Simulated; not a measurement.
# SrTi3: which structure is lowest, part 2 of 3

Which of 2 starting structures gives the lowest energy for SrTi3? Each is relaxed alike.

DFT PBE, scalar-relativistic, plane waves, PAW. Earlier steps stand in the parts before.

### Step 5. Candidate B: ReO3 type (Pm-3m, No. 221)

Symmetry: Pm-3m, No. 221, cubic system. Conventional cell: a = 4.582 Å, b = 4.582 Å, c = 4.582 Å, α = 90.00°, β = 90.00°, γ = 90.00°. Sr (site symmetry m-3m) is surrounded by 6 Ti at 2.29 Å. Around Ti (site symmetry 4/mmm) lie 2 Sr at 2.29 Å.

```cif
data_structure
_symmetry_space_group_name_H-M 'Pm-3m'
_symmetry_Int_Tables_number 221
_cell_length_a 4.5825
_cell_length_b 4.5825
_cell_length_c 4.5825
_cell_angle_alpha 90.000
_cell_angle_beta 90.000
_cell_angle_gamma 90.000
_cell_volume 96.23
loop_
_atom_site_label
_atom_site_type_symbol
_atom_site_symmetry_multiplicity
_atom_site_Wyckoff_symbol
_atom_site_fract_x
_atom_site_fract_y
_atom_site_fract_z
_atom_site_occupancy
Sr1 Sr 1 a 0.00000 0.00000 0.00000 1
Ti1 Ti 3 d 0.50000 0.00000 0.00000 1
```

### Step 6. A first look at the start (candidate B)

Contents of input.yaml:

```yaml
crystal:
  lattice:
    - [4.5824530215, 0.0, 0.0]
    - [0.0, 4.5824530215, 0.0]
    - [0.0, 0.0, 4.5824530215]
  atoms:
    - { symbol: Sr, position: [0.0, 0.0, 0.0] }
    - { symbol: Ti, position: [0.5, 0.0, 0.0] }
    - { symbol: Ti, position: [0.0, 0.5, 0.0] }
    - { symbol: Ti, position: [0.0, 0.0, 0.5] }
basis:
  ecutwfc: 420
kpoints:
  mp_grid: { grid: [4, 4, 4] }
hamiltonian:
  xc: pbe
scf:
  occupations: { method: gaussian, width: 0.1 }
  lower_state_search: "off"
output:
  forces: true
  stress: true
  eigenvalues: true
```

Started as:

```console
> dft run input.yaml --threads 1 --pin off --max-ram 2560MiB --backend cpu --events-out ev --progress --plain --runs-dir out
```

Output, cut to the lines that bear on the results:

```text
Warning: RAYON_NUM_THREADS=1 ignored (pool sized by the plan → 1); use --threads N
[...]
Pseudopotentials: kind: paw
Pseudopotential: Sr, paw, valence charge 10, recommended cutoff 420 eV (normal), Sr.paw
Pseudopotential: Ti, paw, valence charge 12, recommended cutoff 420 eV (normal), Ti.paw
Functional definition: PBE
[...]
Crystal: 4 atoms, lattice volume = 96.226 Å³
[...]
--- Forces (eV/Å), atoms counted from 1 ---
  atom   1  Sr    -0.00000000     0.00000000    -0.00000000
  atom   2  Ti     0.00000000    -0.00000000     0.00000000
  atom   3  Ti     0.00000000     0.00000000    -0.00000000
  atom   4  Ti     0.00000000     0.00000000     0.00000000
[...]
--- Stress (GPa, compression-positive) ---
        9.151331      -0.000000       0.000000
        0.000000       9.151331      -0.000000
        0.000000       0.000000       9.151331
  P = ⅓ Tr σ = 9.1513 GPa (91.513 kbar)
--- Band table (eV; the first three rows and the last of 10) ---
[...]
```

It took 2.4 s on 1 thread of Arm Neoverse V1, shared host; peak memory 0.33 GiB.

The probe gives pressure 9.2 GPa, largest force 0.00 eV/Å, gap on this mesh none (metal). Stress or forces are large, so a loose relaxation on a coarse mesh comes first.

### Step 7. A loose first relaxation (candidate B)

Changes to input.yaml since step 6:

```diff
@@ -23 +23,6 @@
   eigenvalues: true
+relax:
+  adjacent_minimum: "off"
+  f_tol: 0.04
+  max_steps: 70
+  cell: { stress_tol: 0.4 }
```

Started as:

```console
> dft run input.yaml --threads 1 --pin off --max-ram 2560MiB --backend cpu --events-out ev --progress --plain --runs-dir out
```

Output:

```text
Warning: RAYON_NUM_THREADS=1 ignored (pool sized by the plan → 1); use --threads N
Engine: dft, aarch64-unknown-linux-gnu
Pseudopotentials: kind: paw
Pseudopotential: Sr, paw, valence charge 10, recommended cutoff 420 eV (normal), Sr.paw
Pseudopotential: Ti, paw, valence charge 12, recommended cutoff 420 eV (normal), Ti.paw
Functional definition: PBE
  parameter kappa = 0.804
  parameter beta = 0.06672455060314922
  exchange = pbe_x(kappa = kappa, mu = beta*pi^2/3)
  correlation = pbe_c(beta = beta)
Crystal: 4 atoms, lattice volume = 96.226 Å³
Basis set: ecut = 420 eV, 1863 PW (Γ), exchange–correlation on 64×64×64 points (8 copies of the dense FFT grid, shifted against one another)
Bands: 28, of which v1, the nominal top of the filled ones, is band 23 counted from 1 (22 counted from 0)
Symmetry: 48 space group operations
Space group: Pm-3m (ITA 221), of the structure as read, at distance tolerance 4.6e-5 Å
k-points: 10 of 64
Non-local potential: Sr, projectors of the file, l = 0: 3, l = 1: 2, l = 2: 2
Non-local potential: Ti, projectors of the file, l = 0: 3, l = 1: 2, l = 2: 3, l = 3: 1
PAW form: soft (Blöchl's): semilocal exchange-correlation on the pseudo side does not see the compensation charge
PAW one-centre angular grid: Sr, 110 points (default); XC on 64 Gauss nodes
PAW one-centre angular grid: Ti, 590 points (default); XC on 64 Gauss nodes
Initial density: superposition of atomic densities (neutral atoms: chi_scale 0, normalization atom), corrected by the library's trained network
Initial wavefunctions: pseudopotential atomic-orbital guess
Functional: x = pbe(κ = 0.804, μ = 0.2195149727645171), c = pbe(β = 0.06672455060314922)
SCF iter   1: F=—  HF=-11031.576328 eV  |F-HF|=—  |Δ(HF+E_count)|=         —  Δρ=3.67e-2  dr2=1.90e0  ethr=1.77e-3  ⟨swp⟩=6.8  Hψ=1396  notcnv=0
preconditioner: auto → LDOS  [metal: Δε(μ)=0.009 eV  Ē_g=2.180 eV  σ=0.100 eV  W_gap=0.05  n_scr=26 (ndim 8)  ℏωp=14.2 eV  f_vac=0.055  D(μ)=15.32/eV (n_scr^D=250)  β→1.0]
SCF iter   2: F=—  HF=-11031.129983 eV  |F-HF|=—  |Δ(HF+E_count)|=   4.46e-1  Δρ=2.15e-2  dr2=2.35e-1  ethr=1.77e-3  ⟨swp⟩=3.1  Hψ=653  notcnv=0
SCF iter   3: F=—  HF=-11031.186695 eV  |F-HF|=—  |Δ(HF+E_count)|=   5.67e-2  Δρ=1.05e-2  dr2=1.12e-1  ethr=5.10e-4  ⟨swp⟩=2.5  Hψ=566  notcnv=0
SCF iter   4: F=—  HF=-11031.169932 eV  |F-HF|=—  |Δ(HF+E_count)|=   1.68e-2  Δρ=4.33e-3  dr2=2.36e-2  ethr=2.43e-4  ⟨swp⟩=2.0  Hψ=327  notcnv=0
SCF iter   5: F=—  HF=-11031.165368 eV  |F-HF|=—  |Δ(HF+E_count)|=   4.56e-3  Δρ=1.06e-3  dr2=9.39e-4  ethr=5.13e-5  ⟨swp⟩=2.1  Hψ=388  notcnv=0
SCF iter   6: F=—  HF=-11031.165351 eV  |F-HF|=—  |Δ(HF+E_count)|=   1.71e-5  Δρ=3.63e-4  dr2=1.19e-4  ethr=2.04e-6  ⟨swp⟩=2.1  Hψ=357  notcnv=0
SCF iter   7: F=—  HF=-11031.165353 eV  |F-HF|=—  |Δ(HF+E_count)|=   2.06e-6  Δρ=1.45e-4  dr2=1.88e-5  ethr=2.58e-7  ⟨swp⟩=2.3  Hψ=402  notcnv=0
SCF iter   8: F=—  HF=-11031.165480 eV  |F-HF|=—  |Δ(HF+E_count)|=   1.27e-4  Δρ=4.85e-5  dr2=2.49e-6  ethr=4.08e-8  ⟨swp⟩=2.1  Hψ=364  notcnv=0
SCF iter   9: F=-11031.165480 eV  HF=-11031.165480 eV  |F-HF|=5.49e-9  |Δ(HF+E_count)|=   1.21e-7  Δρ=9.01e-6  dr2=5.20e-8  ethr=2.17e-10  ⟨swp⟩=5.5  Hψ=1614  notcnv=0
SCF 1 converged in 9 iterations: F = -11031.165480 eV  dr2 = 5.20e-8
relax step   1: F+E_penalty+E_count = -11031.16547988 eV  Δ(F+E_penalty+E_count) = +0.000e0 eV  max|allowed force component| = 1.050e-29 eV/Å  Δτ_max = 0.0000 Å  P = +9.151 GPa  Ω = 96.226 Å³  (9 SCF iters, dr2 threshold 1.00e-7 eV, accepted)
Crystal: 4 atoms, lattice volume = 106.061 Å³
Basis set: ecut = 420 eV, 2103 PW (Γ), exchange–correlation on 64×64×64 points (8 copies of the dense FFT grid, shifted against one another)
Initial density: handed on by an earlier stage of this run
Initial wavefunctions: those handed on with the density
iter 1 solved again at ethr=7.46e-4 eV; its pass at ethr=3.10e-3 eV (dr2=3.43e-1 eV) is discarded
SCF iter   1: F=—  HF=-11031.619858 eV  |F-HF|=—  |Δ(HF+E_count)|=         —  Δρ=1.41e-2  dr2=3.55e-1  ethr=7.46e-4  ⟨swp⟩=1.0  Hψ=1558  notcnv=0
preconditioner: auto → LDOS  [metal: Δε(μ)=0.047 eV  Ē_g=1.761 eV  σ=0.100 eV  W_gap=0.26  n_scr=26 (ndim 8)  ℏωp=13.5 eV  f_vac=0.050  D(μ)=17.14/eV (n_scr^D=256)  β→1.0]
SCF iter   2: F=—  HF=-11031.554782 eV  |F-HF|=—  |Δ(HF+E_count)|=   6.51e-2  Δρ=1.35e-2  dr2=8.76e-2  ethr=7.46e-4  ⟨swp⟩=2.4  Hψ=418  notcnv=0
SCF iter   3: F=—  HF=-11031.542449 eV  |F-HF|=—  |Δ(HF+E_count)|=   1.23e-2  Δρ=3.72e-3  dr2=2.87e-2  ethr=1.90e-4  ⟨swp⟩=2.3  Hψ=529  notcnv=0
SCF iter   4: F=—  HF=-11031.540249 eV  |F-HF|=—  |Δ(HF+E_count)|=   2.20e-3  Δρ=2.16e-3  dr2=6.40e-3  ethr=6.24e-5  ⟨swp⟩=1.9  Hψ=334  notcnv=0
SCF iter   5: F=—  HF=-11031.539341 eV  |F-HF|=—  |Δ(HF+E_count)|=   9.08e-4  Δρ=9.32e-4  dr2=1.04e-3  ethr=1.39e-5  ⟨swp⟩=2.0  Hψ=348  notcnv=0
SCF iter   6: F=—  HF=-11031.539314 eV  |F-HF|=—  |Δ(HF+E_count)|=   2.73e-5  Δρ=3.27e-4  dr2=1.35e-4  ethr=2.25e-6  ⟨swp⟩=2.0  Hψ=337  notcnv=0
SCF iter   7: F=—  HF=-11031.539725 eV  |F-HF|=—  |Δ(HF+E_count)|=   4.11e-4  Δρ=5.60e-5  dr2=1.64e-6  ethr=2.93e-7  ⟨swp⟩=2.3  Hψ=452  notcnv=0
SCF iter   8: F=-11031.539726 eV  HF=-11031.539726 eV  |F-HF|=6.35e-8  |Δ(HF+E_count)|=   1.50e-6  Δρ=1.72e-5  dr2=1.76e-7  ethr=8.70e-10  ⟨swp⟩=8.1  Hψ=1383  notcnv=0
SCF 2 converged in 8 iterations: F = -11031.539726 eV  dr2 = 1.76e-7
relax step   2: F+E_penalty+E_count = -11031.53972619 eV  Δ(F+E_penalty+E_count) = -3.742e-1 eV  max|allowed force component| = 5.485e-30 eV/Å  Δτ_max = 0.0000 Å  P = +3.644 GPa  Ω = 106.061 Å³  energy of the carried Pulay correction = -1.206e-3 eV  (8 SCF iters, dr2 threshold 4.00e-7 eV, accepted)
Crystal: 4 atoms, lattice volume = 113.741 Å³
Basis set: ecut = 420 eV, 2205 PW (Γ), exchange–correlation on 64×64×64 points (8 copies of the dense FFT grid, shifted against one another)
iter 1 solved again at ethr=3.52e-4 eV; its pass at ethr=3.10e-3 eV (dr2=1.62e-1 eV) is discarded
SCF iter   1: F=—  HF=-11031.686158 eV  |F-HF|=—  |Δ(HF+E_count)|=         —  Δρ=9.75e-3  dr2=1.69e-1  ethr=3.52e-4  ⟨swp⟩=1.0  Hψ=1555  notcnv=0
preconditioner: auto → LDOS  [metal: Δε(μ)=0.021 eV  Ē_g=1.602 eV  σ=0.100 eV  W_gap=0.12  n_scr=26 (ndim 8)  ℏωp=13.0 eV  f_vac=0.052  D(μ)=17.02/eV (n_scr^D=256)  β→1.0]
SCF iter   2: F=—  HF=-11031.656703 eV  |F-HF|=—  |Δ(HF+E_count)|=   2.95e-2  Δρ=9.54e-3  dr2=4.60e-2  ethr=3.52e-4  ⟨swp⟩=2.1  Hψ=416  notcnv=0
SCF iter   3: F=—  HF=-11031.650170 eV  |F-HF|=—  |Δ(HF+E_count)|=   6.53e-3  Δρ=2.66e-3  dr2=1.56e-2  ethr=1.00e-4  ⟨swp⟩=2.4  Hψ=532  notcnv=0
SCF iter   4: F=—  HF=-11031.649094 eV  |F-HF|=—  |Δ(HF+E_count)|=   1.08e-3  Δρ=1.56e-3  dr2=3.62e-3  ethr=3.39e-5  ⟨swp⟩=1.9  Hψ=304  notcnv=0
SCF iter   5: F=—  HF=-11031.648629 eV  |F-HF|=—  |Δ(HF+E_count)|=   4.66e-4  Δρ=6.27e-4  dr2=5.11e-4  ethr=7.88e-6  ⟨swp⟩=2.0  Hψ=345  notcnv=0
SCF iter   6: F=—  HF=-11031.648643 eV  |F-HF|=—  |Δ(HF+E_count)|=   1.47e-5  Δρ=2.27e-4  dr2=7.03e-5  ethr=1.11e-6  ⟨swp⟩=2.1  Hψ=343  notcnv=0
SCF iter   7: F=—  HF=-11031.649324 eV  |F-HF|=—  |Δ(HF+E_count)|=   6.80e-4  Δρ=4.16e-5  dr2=1.03e-6  ethr=1.53e-7  ⟨swp⟩=2.5  Hψ=483  notcnv=0
SCF iter   8: F=-11031.649325 eV  HF=-11031.649325 eV  |F-HF|=3.31e-8  |Δ(HF+E_count)|=   7.77e-7  Δρ=1.24e-5  dr2=1.09e-7  ethr=8.70e-10  ⟨swp⟩=7.1  Hψ=1328  notcnv=0
SCF 3 converged in 8 iterations: F = -11031.649325 eV  dr2 = 1.09e-7
relax step   3: F+E_penalty+E_count = -11031.64932473 eV  Δ(F+E_penalty+E_count) = -1.096e-1 eV  max|allowed force component| = 5.169e-30 eV/Å  Δτ_max = 0.0000 Å  P = +1.159 GPa  Ω = 113.741 Å³  energy of the carried Pulay correction = -2.070e-3 eV  (8 SCF iters, dr2 threshold 4.00e-7 eV, accepted)
Crystal: 4 atoms, lattice volume = 119.493 Å³
Basis set: ecut = 420 eV, 2325 PW (Γ), exchange–correlation on 64×64×64 points (8 copies of the dense FFT grid, shifted against one another)
iter 1 solved again at ethr=1.60e-4 eV; its pass at ethr=3.10e-3 eV (dr2=7.38e-2 eV) is discarded
SCF iter   1: F=—  HF=-11031.682813 eV  |F-HF|=—  |Δ(HF+E_count)|=         —  Δρ=6.59e-3  dr2=7.78e-2  ethr=1.60e-4  ⟨swp⟩=1.0  Hψ=1576  notcnv=0
preconditioner: auto → LDOS  [metal: Δε(μ)=0.050 eV  Ē_g=1.508 eV  σ=0.100 eV  W_gap=0.27  n_scr=26 (ndim 8)  ℏωp=12.7 eV  f_vac=0.055  D(μ)=16.62/eV (n_scr^D=250)  β→1.0]
SCF iter   2: F=—  HF=-11031.669932 eV  |F-HF|=—  |Δ(HF+E_count)|=   1.29e-2  Δρ=6.57e-3  dr2=2.23e-2  ethr=1.60e-4  ⟨swp⟩=2.4  Hψ=458  notcnv=0
SCF iter   3: F=—  HF=-11031.666650 eV  |F-HF|=—  |Δ(HF+E_count)|=   3.28e-3  Δρ=1.85e-3  dr2=8.07e-3  ethr=4.85e-5  ⟨swp⟩=2.5  Hψ=512  notcnv=0
SCF iter   4: F=—  HF=-11031.666102 eV  |F-HF|=—  |Δ(HF+E_count)|=   5.48e-4  Δρ=1.07e-3  dr2=1.91e-3  ethr=1.75e-5  ⟨swp⟩=1.8  Hψ=296  notcnv=0
SCF iter   5: F=—  HF=-11031.665896 eV  |F-HF|=—  |Δ(HF+E_count)|=   2.06e-4  Δρ=4.31e-4  dr2=2.72e-4  ethr=4.16e-6  ⟨swp⟩=2.0  Hψ=331  notcnv=0
SCF iter   6: F=—  HF=-11031.666733 eV  |F-HF|=—  |Δ(HF+E_count)|=   8.37e-4  Δρ=1.45e-4  dr2=2.98e-5  ethr=5.90e-7  ⟨swp⟩=2.0  Hψ=377  notcnv=0
SCF iter   7: F=—  HF=-11031.666732 eV  |F-HF|=—  |Δ(HF+E_count)|=   1.08e-6  Δρ=3.14e-5  dr2=9.21e-7  ethr=6.47e-8  ⟨swp⟩=3.0  Hψ=556  notcnv=0
SCF iter   8: F=-11031.666732 eV  HF=-11031.666732 eV  |F-HF|=5.46e-11  |Δ(HF+E_count)|=   1.76e-7  Δρ=8.76e-6  dr2=7.29e-8  ethr=8.70e-10  ⟨swp⟩=7.1  Hψ=1307  notcnv=0
SCF 4 converged in 8 iterations: F = -11031.666732 eV  dr2 = 7.29e-8
relax step   4: F+E_penalty+E_count = -11031.66673248 eV  Δ(F+E_penalty+E_count) = -1.741e-2 eV  max|allowed force component| = 1.507e-29 eV/Å  Δτ_max = 0.0000 Å  P = -0.090 GPa  Ω = 119.493 Å³  energy of the carried Pulay correction = -2.677e-3 eV  (8 SCF iters, dr2 threshold 4.00e-7 eV, accepted)
Basis set: ecut = 420 eV, 2325 PW (Γ), exchange–correlation on 72×72×72 points (8 copies of the dense FFT grid, shifted against one another)
Initial wavefunctions: pseudopotential atomic-orbital guess (no wavefunctions were taken with the density)
iter 1 solved again at ethr=6.78e-7 eV; its pass at ethr=3.10e-3 eV (dr2=3.12e-4 eV) is discarded
SCF iter   1: F=—  HF=-11031.673456 eV  |F-HF|=—  |Δ(HF+E_count)|=         —  Δρ=4.73e-4  dr2=1.37e-5  ethr=6.78e-7  ⟨swp⟩=3.4  Hψ=2078  notcnv=0
preconditioner: auto → LDOS  [metal: Δε(μ)=0.020 eV  Ē_g=1.473 eV  σ=0.100 eV  W_gap=0.11  n_scr=26 (ndim 8)  ℏωp=12.7 eV  f_vac=0.050  D(μ)=14.86/eV (n_scr^D=202)  β→1.0]
SCF iter   2: F=—  HF=-11031.675111 eV  |F-HF|=—  |Δ(HF+E_count)|=   1.65e-3  Δρ=2.72e-4  dr2=9.56e-5  ethr=2.98e-8  ⟨swp⟩=3.0  Hψ=589  notcnv=0
SCF iter   3: F=—  HF=-11031.675092 eV  |F-HF|=—  |Δ(HF+E_count)|=   1.88e-5  Δρ=5.89e-5  dr2=6.60e-6  ethr=2.98e-8  ⟨swp⟩=2.2  Hψ=535  notcnv=0
SCF iter   4: F=—  HF=-11031.675101 eV  |F-HF|=—  |Δ(HF+E_count)|=   8.62e-6  Δρ=5.21e-5  dr2=3.73e-6  ethr=1.44e-8  ⟨swp⟩=2.0  Hψ=482  notcnv=0
SCF iter   5: F=—  HF=-11031.675099 eV  |F-HF|=—  |Δ(HF+E_count)|=   2.11e-6  Δρ=1.23e-5  dr2=3.37e-7  ethr=8.10e-9  ⟨swp⟩=2.0  Hψ=344  notcnv=0
SCF iter   6: F=—  HF=-11031.675099 eV  |F-HF|=—  |Δ(HF+E_count)|=   4.79e-8  Δρ=5.92e-6  dr2=2.77e-8  ethr=7.33e-10  ⟨swp⟩=2.3  Hψ=377  notcnv=0
SCF iter   7: F=—  HF=-11031.675099 eV  |F-HF|=—  |Δ(HF+E_count)|=   3.99e-9  Δρ=2.78e-6  dr2=1.06e-8  ethr=6.02e-11  ⟨swp⟩=2.3  Hψ=553  notcnv=0
SCF iter   8: F=-11031.675099 eV  HF=-11031.675099 eV  |F-HF|=3.11e-10  |Δ(HF+E_count)|=   1.51e-9  Δρ=4.20e-7  dr2=1.67e-10  ethr=5.57e-12  ⟨swp⟩=3.7  Hψ=1064  notcnv=0
SCF 5 converged in 8 iterations: F = -11031.675099 eV  dr2 = 1.67e-10
relax step   5: F+E_penalty+E_count = -11031.67509861 eV  Δ(F+E_penalty+E_count) = -8.366e-3 eV  max|allowed force component| = 8.661e-30 eV/Å  Δτ_max = 0.0000 Å  P = +0.090 GPa  Ω = 119.493 Å³  stress off target by 9.00e-2 GPa  SCF on the basis re-selected at this cell (its energy is not comparable with the rows above)  (8 SCF iters)
basis re-selected at this cell: Δ(F+E_penalty+E_count) = -8.366e-3 eV, ΔP = +0.180 GPa vs the last step (what re-selecting the basis moved, of the pressure what is left beyond the Pulay correction that the steps carried, after the strain that the cell walked since its last selection, with what the two solves' SCF thresholds leave and, on support functions, any second-order correction that the steps lacked; it is no measure of the basis error at this ecutwfc). The dense FFT grid was sized anew with the basis: this SCF ran on 36×36×36 points, the steps before it on 32×32×32, so part of this shift can come from that change (see relax.cell in the input reference). This SCF's stress stands 9.00e-2 GPa from its target on what of the cell is left free (relax.cell.stress_tol is 4.00e-1 GPa) and its largest allowed force component is 8.66e-30 eV/Å (relax.f_tol is 4.00e-2 eV/Å): within both
SCF converged after 8 iterations
Free energy (F): -11031.675099 eV
Harris-Foulkes:  -11031.675099 eV  (|F-HF|=3.11e-10)
Internal energy: -11031.600857 eV  (E = F + TS)
E sigma→0 (E₀):  -11031.637978 eV
Entropy (-TS):   -0.074242 eV (-18.560 meV/atom)
Fermi energy:    6.945690 eV
--- Per-component energies (eV) ---
  E_band       = -818.208026
  E_kinetic    = 1070.433769
  E_local      = -4936.168323  (includes V_loc(G=0)·N_el)
  E_nonlocal   = 232.012578
  E_hartree    = 1948.443061
  E_xc         = -462.193753
  E_vxc        = -523.715706  (∫ρ·V_xc dr)
  E_paw        = -5841.028042  (= ΣΔE_a)
  E_vpaw       = -557.656919  (= ΣTr[D̂ρ^β])
  E_aug_tail   = 0.000374  (compensation charges beyond the density's cutoff)
  E_ewald      = -3043.100521
  E_smearing   = -0.074242  (= −TS)
  E_closure    = 0.000000  (closes the sum)
  Σ components = -11031.675099   (vs F -11031.675099, Δ=0.00e0)
--- Forces (eV/Å), atoms counted from 1 ---
  atom   1  Sr     0.00000000     0.00000000     0.00000000
  atom   2  Ti    -0.00000000     0.00000000    -0.00000000
  atom   3  Ti     0.00000000    -0.00000000     0.00000000
  atom   4  Ti     0.00000000    -0.00000000     0.00000000
  max |Σ_I F_I| component: 1.16e-29 eV/Å
--- Stress (GPa, compression-positive) ---
        0.089964      -0.000000      -0.000000
       -0.000000       0.089964      -0.000000
       -0.000000      -0.000000       0.089964
  P = ⅓ Tr σ = 0.0900 GPa (0.900 kbar)
--- Band table (eV; the first three rows and the last of 10) ---
  k-point 0: bands = ["-50.3986", "-50.3821", "-50.3821", "-27.8521", "-26.7632", "-26.7632", "-26.7632", "-26.7161", "-26.7161", "-26.7161", "-26.6541", "-26.6541", "-26.6541", "-10.0383", "-10.0383", "-10.0383", "3.3861", "4.9131", "4.9131", "4.9131", "5.6972", "5.6972", "6.6045", "6.6045", "7.1221", "7.9216", "7.9216", "7.9216"]
  k-point 1: bands = ["-50.3964", "-50.3840", "-50.3821", "-28.0302", "-26.7555", "-26.7555", "-26.7335", "-26.7181", "-26.7181", "-26.7164", "-26.6597", "-26.6597", "-26.4580", "-10.2567", "-10.0481", "-10.0481", "3.8269", "4.9652", "5.2088", "5.2088", "5.8323", "5.9557", "6.7204", "6.7510", "7.2174", "7.7672", "7.7672", "7.8257"]
  k-point 2: bands = ["-50.3931", "-50.3872", "-50.3821", "-28.1676", "-26.7452", "-26.7452", "-26.7297", "-26.7220", "-26.7220", "-26.7167", "-26.6658", "-26.6658", "-26.2760", "-10.4680", "-10.0578", "-10.0578", "4.6334", "5.0207", "5.3621", "5.6186", "5.6186", "5.9547", "6.8771", "7.0479", "7.1968", "7.3107", "7.3107", "7.7268"]
  k-point 9: bands = ["-50.3872", "-50.3872", "-50.3872", "-28.5878", "-26.7542", "-26.7542", "-26.7542", "-26.6907", "-26.6907", "-26.6907", "-26.6095", "-26.6095", "-25.8193", "-10.5059", "-10.5059", "-10.5059", "6.2366", "6.2869", "6.2869", "6.2869", "6.8475", "6.8475", "6.8475", "7.0255", "7.0255", "7.0255", "8.1932", "8.1932"]
--- Relaxed structure (4 steps of the walk, 4 accepted, 1 SCFs on fresh bases) ---
  F+E_penalty+E_count = -11031.67509861 eV   max|allowed force component| = 8.661e-30 eV/Å   (the final SCF, on the basis selected at the relaxed cell)
  cell:  # Å, volume = 119.4926 Å³
    - [4.925462747789448, 6.449859136671835e-34, 1.5407439555097887e-33]
    - [-3.8217672333934203e-34, 4.925462747789448, 0.0]
    - [1.5407439555097887e-33, 0.0, 4.925462747789448]
  atoms:
    - { symbol: Sr, position: [-2.7362214838022693e-37, -3.1466547071022612e-37, -1.3681107422535176e-37] }
    - { symbol: Ti, position: [0.5, 6.840553711487566e-38, 1.91535503908164e-37] }
    - { symbol: Ti, position: [8.208664453095078e-37, 0.5, 1.9153550391135145e-37] }
    - { symbol: Ti, position: [1.641732890536053e-37, -1.135531916058355e-36, 0.5] }
```

Wall time 13 s (1 thread of Arm Neoverse V1, shared host); peak memory 0.37 GiB.

Relaxation path:

| step | E - E(step 1) (eV/cell) | largest force component (eV/Å) | pressure (GPa) | volume (Å³) |
| --- | --- | --- | --- | --- |
| 1 | 0.0000 | 0.0000 | 9.15 | 96.23 |
| 2 | -0.3742 | 0.0000 | 3.64 | 106.06 |
| 3 | -0.4838 | 0.0000 | 1.16 | 113.74 |
| 4 | -0.5013 | 0.0000 | -0.09 | 119.49 |
| 5 | -0.5096 | 0.0000 | 0.09 | 119.49 |

Step 1 is the start. Step 5 repeats the geometry before it on a plane-wave basis chosen anew for that cell, so its energy need not be comparable with the rows above.

|  | before | after | change |
| --- | --- | --- | --- |
| a (Å) | 4.582 | 4.925 | +7.5 % |
| b (Å) | 4.582 | 4.925 | +7.5 % |
| c (Å) | 4.582 | 4.925 | +7.5 % |
| volume (Å³/atom) | 24.06 | 29.87 | +24.2 % |
| shortest distance (Å) | 2.291 | 2.463 | +7.5 % |
| space group (0.01 Å) | Pm-3m | Pm-3m | same |

The run keeps the 48 symmetry operations of the start, so it could not have lowered the symmetry.

(Part 2 of 3 ends here.)
